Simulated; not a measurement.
**Na6Yb: what a guessed cell relaxes into**

Aim: relax a trial structure of Na6Yb and see where it ends.

Program: an electronic-structure code. Level of theory: DFT PBE, scalar-relativistic, plane waves, PAW. These are calculated values, not measurements.

**1. Starting point**

The structure is cubic, space group Pm-3m (No. 221). Conventional cell: a = 5.257 Å, b = 5.257 Å, c = 5.257 Å, α = 90.00°, β = 90.00°, γ = 90.00°. Na (site symmetry 4mm) is surrounded by 5 Na at 2.18 Å. Yb (site symmetry m-3m) has 24 Na at 3.87 Å as nearest neighbours.

As a file:

```cif
data_structure
_symmetry_space_group_name_H-M 'P 1'
_symmetry_Int_Tables_number 1
_cell_length_a 5.2573
_cell_length_b 5.2573
_cell_length_c 5.2573
_cell_angle_alpha 90.000
_cell_angle_beta 90.000
_cell_angle_gamma 90.000
_cell_volume 145.31
loop_
_atom_site_label
_atom_site_type_symbol
_atom_site_fract_x
_atom_site_fract_y
_atom_site_fract_z
_atom_site_occupancy
Na1 Na 0.20700 0.50000 0.50000 1
Na2 Na 0.50000 0.20700 0.50000 1
Na3 Na 0.79300 0.50000 0.50000 1
Na4 Na 0.50000 0.79300 0.50000 1
Na5 Na 0.50000 0.50000 0.20700 1
Na6 Na 0.50000 0.50000 0.79300 1
Yb1 Yb 0.00000 0.00000 0.00000 1
```

The cell is invented: species swapped into a database cell of YB6 (Pm-3m, No. 221), with Yb on the Y sites and Na on the B sites. Its size is a rough estimate.

**2. Probe: one point on a coarse mesh**

Input file input.yaml:

```yaml
crystal:
  lattice:
    - [5.2573065, 0.0, 0.0]
    - [0.0, 5.2573065, 0.0]
    - [0.0, 0.0, 5.2573065]
  atoms:
    - { symbol: Na, position: [0.207, 0.5, 0.5] }
    - { symbol: Na, position: [0.5, 0.207, 0.5] }
    - { symbol: Na, position: [0.793, 0.5, 0.5] }
    - { symbol: Na, position: [0.5, 0.793, 0.5] }
    - { symbol: Na, position: [0.5, 0.5, 0.207] }
    - { symbol: Na, position: [0.5, 0.5, 0.793] }
    - { symbol: Yb, position: [0.0, 0.0, 0.0] }
basis:
  ecutwfc: 420
kpoints:
  mp_grid: { grid: [4, 4, 4] }
hamiltonian:
  xc: pbe
scf:
  occupations: { method: gaussian, width: 0.1 }
  lower_state_search: "off"
output:
  forces: true
  stress: true
  eigenvalues: true
```

Launch:

```bash
> dft run input.yaml --threads 1 --pin off --max-ram 2048MiB --backend cpu --events-out ev --progress --plain --runs-dir out
```

The program printed, cut to the lines that bear on the results:

```text
[...]
SCF converged after 11 iterations
Free energy (F): -22698.717682 eV
[...]
E sigma→0 (E₀):  -22698.711520 eV
Entropy (-TS):   -0.012324 eV (-1.761 meV/atom)
Fermi energy:    7.709819 eV
[...]
--- Forces (eV/Å), atoms counted from 1 ---
  atom   1  Na    -4.69090268    -0.00000000     0.00000000
  atom   2  Na     0.00000000    -4.69090268     0.00000000
  atom   3  Na     4.69090268     0.00000000     0.00000000
  atom   4  Na    -0.00000000     4.69090268     0.00000000
  atom   5  Na     0.00000000     0.00000000    -4.69090268
  atom   6  Na     0.00000000     0.00000000     4.69090268
  atom   7  Yb    -0.00000000     0.00000000     0.00000000
[...]
--- Stress (GPa, compression-positive) ---
       27.422602       0.000000       0.000000
        0.000000      27.422602       0.000000
        0.000000       0.000000      27.422602
  P = ⅓ Tr σ = 27.4226 GPa (274.226 kbar)
--- Band table (eV; the first three rows and the last of 10) ---
[...]
```

Wall time 6.7 s (1 thread of Arm Neoverse V1, shared host); peak memory 0.38 GiB.

The probe gives pressure 27.4 GPa, largest force 4.69 eV/Å, gap on this mesh none (metal). A guess like this is first relaxed loosely on the coarse mesh.

(Part 1 of 3 ends here.)
